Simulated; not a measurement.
# Be4ZnTe: one candidate of a structure search, part 4 of 4

Where does this trial cell of Be4ZnTe go when cell and atoms are let free?

DFT PBE, scalar-relativistic, plane waves, PAW. Earlier steps stand in the parts before.

### 5 A run with other settings

Input file input.yaml:

```yaml
crystal:
  lattice:
    - [3.8282695497, 0.0, 0.0]
    - [0.0, 3.8282695497, 0.0]
    - [0.0, 0.0, 6.0162617581]
  atoms:
    - { symbol: Be, position: [0.5, 0.0, 0.8072258016] }
    - { symbol: Be, position: [0.0, 0.5, 0.1927741984] }
    - { symbol: Be, position: [0.5, 0.0, 0.1927741984] }
    - { symbol: Be, position: [0.0, 0.5, 0.8072258016] }
    - { symbol: Zn, position: [0.0, 0.0, 0.0] }
    - { symbol: Te, position: [0.5, 0.5, 0.5] }
basis:
  ecutwfc: 420
kpoints:
  mp_grid: { grid: [10, 10, 6] }
hamiltonian:
  xc: pbe
scf:
  occupations: { method: gaussian, width: 0.1 }
  max_iter: 50
output:
  forces: true
  eigenvalues: true
  stress: true
relax:
  adjacent_minimum: "off"
  f_tol: 0.01
  max_steps: 2
  cell: { stress_tol: 0.05 }
```

Run with:

```bash
$ dft run input.yaml --threads 1 --pin off --max-ram 2560MiB --backend cpu --events-out ev --progress --plain --runs-dir out
```

The log of the run:

```text
Warning: RAYON_NUM_THREADS=1 ignored (pool sized by the plan → 1); use --threads N
The last accepted step is kept in <dir> (removed where the run ends without a failure and the disk answers)
Engine: dft, aarch64-unknown-linux-gnu
Pseudopotentials: kind: paw
Pseudopotential: Be, paw, valence charge 2, recommended cutoff 420 eV (normal), Be.paw
Pseudopotential: Zn, paw, valence charge 12, recommended cutoff 420 eV (normal), Zn.paw
Pseudopotential: Te, paw, valence charge 16, recommended cutoff 420 eV (normal), Te.paw
Functional definition: PBE
  parameter kappa = 0.804
  parameter beta = 0.06672455060314922
  exchange = pbe_x(kappa = kappa, mu = beta*pi^2/3)
  correlation = pbe_c(beta = beta)
Crystal: 6 atoms, lattice volume = 88.172 Å³
Basis set: ecut = 420 eV, 1741 PW (Γ), exchange–correlation on 54×54×90 points (8 copies of the dense FFT grid, shifted against one another)
Bands: 24, of which v1, the nominal top of the filled ones, is band 18 counted from 1 (17 counted from 0)
Symmetry: 16 space group operations
Space group: P4/mmm (ITA 123), of the structure as read, at distance tolerance 4.5e-5 Å
k-points: 84 of 600
Non-local potential: Be, projectors of the file, l = 0: 2, l = 1: 2, l = 2: 1
Non-local potential: Zn, projectors of the file, l = 0: 2, l = 1: 2, l = 2: 3, l = 3: 1
Non-local potential: Te, projectors of the file, l = 0: 2, l = 1: 2, l = 2: 2, l = 3: 2
PAW form: soft (Blöchl's): semilocal exchange-correlation on the pseudo side does not see the compensation charge
PAW one-centre angular grid: Be, 110 points (default); XC on 64 Gauss nodes
PAW one-centre angular grid: Zn, 590 points (default); XC on 64 Gauss nodes
PAW one-centre angular grid: Te, 590 points (default); XC on 64 Gauss nodes
Initial density: superposition of atomic densities (neutral atoms: chi_scale 0, normalization atom), corrected by the library's trained network
Initial wavefunctions: pseudopotential atomic-orbital guess
Functional: x = pbe(κ = 0.804, μ = 0.2195149727645171), c = pbe(β = 0.06672455060314922)
SCF iter   1: F=—  HF=-10667.390204 eV  |F-HF|=—  |Δ(HF+E_count)|=         —  Δρ=3.06e-3  dr2=1.24e-2  ethr=1.77e-3  ⟨swp⟩=7.6  Hψ=10960  notcnv=0
preconditioner: auto → Kerker (q_TF=auto, 2.350 Å⁻¹)  [metal: Δε(μ)=0.016 eV  Ē_g=9.138 eV  σ=0.100 eV  W_gap=0.09  n_scr=20 (ndim 8)  ℏωp=20.2 eV  f_vac=0.005  D(μ)=1.35/eV (n_scr^D=6)]
SCF iter   2: F=—  HF=-10667.388372 eV  |F-HF|=—  |Δ(HF+E_count)|=   1.83e-3  Δρ=1.92e-3  dr2=4.49e-3  ethr=3.45e-5  ⟨swp⟩=1.9  Hψ=3145  notcnv=0
SCF iter   3: F=—  HF=-10667.387466 eV  |F-HF|=—  |Δ(HF+E_count)|=   9.06e-4  Δρ=5.59e-4  dr2=2.98e-4  ethr=1.25e-5  ⟨swp⟩=2.5  Hψ=2851  notcnv=0
SCF iter   4: F=—  HF=-10667.387395 eV  |F-HF|=—  |Δ(HF+E_count)|=   7.13e-5  Δρ=3.92e-4  dr2=9.59e-5  ethr=8.28e-7  ⟨swp⟩=2.0  Hψ=2976  notcnv=0
SCF iter   5: F=—  HF=-10667.387403 eV  |F-HF|=—  |Δ(HF+E_count)|=   7.71e-6  Δρ=1.43e-4  dr2=1.99e-5  ethr=2.66e-7  ⟨swp⟩=2.0  Hψ=2385  notcnv=0
SCF iter   6: F=—  HF=-10667.387404 eV  |F-HF|=—  |Δ(HF+E_count)|=   1.54e-6  Δρ=3.56e-5  dr2=2.93e-6  ethr=5.54e-8  ⟨swp⟩=3.0  Hψ=3668  notcnv=0
SCF iter   7: F=—  HF=-10667.387404 eV  |F-HF|=—  |Δ(HF+E_count)|=   7.36e-8  Δρ=1.24e-5  dr2=4.12e-7  ethr=8.15e-9  ⟨swp⟩=2.4  Hψ=2838  notcnv=0
SCF iter   8: F=-10667.387404 eV  HF=-10667.387404 eV  |F-HF|=3.61e-9  |Δ(HF+E_count)|=   9.50e-8  Δρ=3.75e-6  dr2=3.02e-8  ethr=2.78e-10  ⟨swp⟩=8.9  Hψ=9361  notcnv=0
SCF 1 converged in 8 iterations: F = -10667.387404 eV  dr2 = 3.02e-8
relax step   1: F+E_penalty+E_count = -10667.38740430 eV  Δ(F+E_penalty+E_count) = +0.000e0 eV  max|allowed force component| = 4.334e-2 eV/Å  Δτ_max = 0.0000 Å  P = +0.009 GPa  Ω = 88.172 Å³  (8 SCF iters, dr2 threshold 1.00e-7 eV, accepted)
Crystal: 6 atoms, lattice volume = 88.293 Å³
Initial density: handed on by an earlier stage of this run
Initial wavefunctions: those handed on with the density
iter 1 solved again at ethr=1.23e-6 eV; its pass at ethr=3.10e-3 eV (dr2=4.43e-4 eV) is discarded
SCF iter   1: F=—  HF=-10667.389316 eV  |F-HF|=—  |Δ(HF+E_count)|=         —  Δρ=4.98e-4  dr2=4.37e-4  ethr=1.23e-6  ⟨swp⟩=2.1  Hψ=11024  notcnv=0
preconditioner: auto → Kerker (q_TF=auto, 2.349 Å⁻¹)  [metal: Δε(μ)=0.008 eV  Ē_g=9.112 eV  σ=0.100 eV  W_gap=0.05  n_scr=20 (ndim 8)  ℏωp=20.2 eV  f_vac=0.004  D(μ)=1.52/eV (n_scr^D=6)]
SCF iter   2: F=—  HF=-10667.389256 eV  |F-HF|=—  |Δ(HF+E_count)|=   6.04e-5  Δρ=3.20e-4  dr2=1.73e-4  ethr=1.22e-6  ⟨swp⟩=1.0  Hψ=2016  notcnv=0
SCF iter   3: F=—  HF=-10667.389249 eV  |F-HF|=—  |Δ(HF+E_count)|=   6.91e-6  Δρ=3.78e-4  dr2=8.60e-5  ethr=4.81e-7  ⟨swp⟩=2.0  Hψ=3001  notcnv=0
SCF iter   4: F=—  HF=-10667.389254 eV  |F-HF|=—  |Δ(HF+E_count)|=   4.96e-6  Δρ=3.10e-5  dr2=1.37e-6  ethr=2.39e-7  ⟨swp⟩=2.0  Hψ=2724  notcnv=0
SCF iter   5: F=—  HF=-10667.389256 eV  |F-HF|=—  |Δ(HF+E_count)|=   2.41e-6  Δρ=3.41e-5  dr2=7.65e-7  ethr=3.81e-9  ⟨swp⟩=2.0  Hψ=3024  notcnv=0
SCF iter   6: F=—  HF=-10667.389256 eV  |F-HF|=—  |Δ(HF+E_count)|=   2.25e-7  Δρ=7.45e-6  dr2=4.40e-8  ethr=2.13e-9  ⟨swp⟩=2.0  Hψ=2469  notcnv=0
SCF iter   7: F=—  HF=-10667.389256 eV  |F-HF|=—  |Δ(HF+E_count)|=   1.28e-8  Δρ=1.19e-6  dr2=1.78e-9  ethr=1.22e-10  ⟨swp⟩=2.0  Hψ=2951  notcnv=0
SCF iter   8: F=—  HF=-10667.389256 eV  |F-HF|=—  |Δ(HF+E_count)|=  6.13e-10  Δρ=4.23e-7  dr2=1.86e-10  ethr=4.94e-12  ⟨swp⟩=2.1  Hψ=2921  notcnv=0
SCF iter   9: F=-10667.389256 eV  HF=-10667.389256 eV  |F-HF|=9.09e-12  |Δ(HF+E_count)|=  6.00e-11  Δρ=1.16e-7  dr2=2.64e-11  ethr=1.00e-12  ⟨swp⟩=4.8  Hψ=6813  notcnv=0
SCF 2 converged in 9 iterations: F = -10667.389256 eV  dr2 = 2.64e-11
relax step   2: F+E_penalty+E_count = -10667.38925573 eV  Δ(F+E_penalty+E_count) = -1.851e-3 eV  max|allowed force component| = 1.852e-2 eV/Å  Δτ_max = 0.0029 Å  P = -0.037 GPa  Ω = 88.293 Å³  energy of the carried Pulay correction = -2.788e-5 eV  (9 SCF iters, accepted)
Step failed. What follows is not a result of the run: it is the report of the last solve that finished, which converged after 9 SCF iterations.
Free energy (F): -10667.389256 eV
Harris-Foulkes:  -10667.389256 eV  (|F-HF|=9.09e-12)
Internal energy: -10667.381655 eV  (E = F + TS)
E sigma→0 (E₀):  -10667.385455 eV
Entropy (-TS):   -0.007601 eV (-1.267 meV/atom)
Fermi energy:    8.360471 eV
--- Per-component energies (eV) ---
  E_band       = -238.347484
  E_kinetic    = 385.723319
  E_local      = -3312.969817  (includes V_loc(G=0)·N_el)
  E_nonlocal   = 308.969736
  E_hartree    = 1689.973605
  E_xc         = -339.653772
  E_vxc        = -238.313853  (∫ρ·V_xc dr)
  E_paw        = -6716.036562  (= ΣΔE_a)
  E_vpaw       = -761.703549  (= ΣTr[D̂ρ^β])
  E_aug_tail   = -0.000550  (compensation charges beyond the density's cutoff)
  E_ewald      = -2683.387614
  E_smearing   = -0.007601  (= −TS)
  E_closure    = -0.000000  (closes the sum)
  Σ components = -10667.389256   (vs F -10667.389256, Δ=0.00e0)
--- Forces (eV/Å), atoms counted from 1 ---
  atom   1  Be     0.00000000     0.00000000     0.01852217
  atom   2  Be     0.00000000     0.00000000    -0.01852217
  atom   3  Be     0.00000000     0.00000000    -0.01852217
  atom   4  Be     0.00000000     0.00000000     0.01852217
  atom   5  Zn     0.00000000    -0.00000000     0.00000000
  atom   6  Te     0.00000000     0.00000000     0.00000000
  max |Σ_I F_I| component: 6.25e-17 eV/Å
--- Stress (GPa, compression-positive) ---
       -0.031380       0.000000       0.000000
        0.000000      -0.031380       0.000000
        0.000000       0.000000      -0.159042
  P = ⅓ Tr σ = -0.0739 GPa (-0.739 kbar)
--- Band table (eV; the first three rows and the last of 84) ---
  k-point 0: bands = ["-29.4511", "-29.4372", "-29.4372", "-29.3877", "-29.3707", "-4.9879", "-0.1094", "0.1211", "0.3892", "0.3892", "0.6066", "0.9106", "1.4266", "5.0872", "5.0872", "8.9572", "8.9572", "9.3234", "9.4615", "9.4955", "9.9791", "9.9791", "10.2621", "12.4827"]
  k-point 1: bands = ["-29.4511", "-29.4372", "-29.4372", "-29.3877", "-29.3707", "-4.9670", "-0.3705", "0.1211", "0.3869", "0.3869", "0.6066", "0.6556", "2.1713", "5.1966", "5.1966", "8.1932", "8.1932", "8.3154", "9.3403", "10.0615", "10.2116", "10.8865", "10.8865", "12.6546"]
  k-point 2: bands = ["-29.4511", "-29.4372", "-29.4372", "-29.3877", "-29.3707", "-4.9235", "-0.7847", "0.1211", "0.3824", "0.3824", "0.5615", "0.6066", "3.3328", "5.4924", "5.4924", "6.8877", "7.2920", "7.2920", "9.3787", "10.1108", "10.5415", "12.1716", "12.1831", "12.1831"]
  k-point 83: bands = ["-29.4476", "-29.4390", "-29.4390", "-29.3766", "-29.3738", "-3.4718", "0.2936", "0.3502", "0.3502", "0.4395", "0.6486", "2.6392", "2.6996", "2.6996", "3.0517", "4.0759", "4.0759", "5.5637", "9.5234", "9.5234", "9.9225", "10.5716", "12.8953", "12.8953"]
End of that report.
this run last wrote the structure of step 2 to <dir>
Error: variable-cell relaxation did not converge after 2 steps: max|allowed force component| = 1.85e-2 eV/Å (threshold 1.0e-2), largest principal stress residual = 1.22e-1 GPa on the free part of the cell (threshold 5.0e-2). Raise `relax.max_steps` over both its present limit and 2, loosen the thresholds, or start from a cell closer to the target (`relax.cell.p_target` or `relax.cell.sigma_target`). Where this run's directory can be resumed (`checkpoint.write`), a resume goes on for up to `relax.max_steps` more
```

It took 27 s on 1 thread of Arm Neoverse V1, shared host; peak memory 0.45 GiB.

### 6 Reading the log

The relaxation stopped after 2 steps. The largest force component was 0.0185 eV/Å (tolerance 0.01) and the stress residual 0.122 GPa (tolerance 0.05). The cell it reached is not the equilibrium one.

The suspect setting: relax.max_steps is 2. The cap on geometry steps is too low for this start.

Fix: set relax.max_steps to 80.

### 7 Summary of results

What follows sums up all 4 parts. Changes of volume or cell count from the first structure of part 1.

| quantity | value |
| --- | --- |
| symmetry at the end (tolerance 0.05 Å) | space group P4/mmm (No. 123) |
| conventional cell | a = 3.843 Å, b = 3.843 Å, c = 5.980 Å, α = 90.00°, β = 90.00°, γ = 90.00° |
| volume | 14.72 Å³/atom |
| energy over the elements | +0.44 eV/atom |
| gap on the mesh | none (metal) |

**Reading.** The space group P4/mmm (No. 123) is kept, and the volume per atom grows by 18.4 % from the first guess. With a positive formation energy it can't be a ground state. No finished test with a distortion of lower symmetry is shown, so the end may be a saddle point. The runs treat Te without spin-orbit coupling.
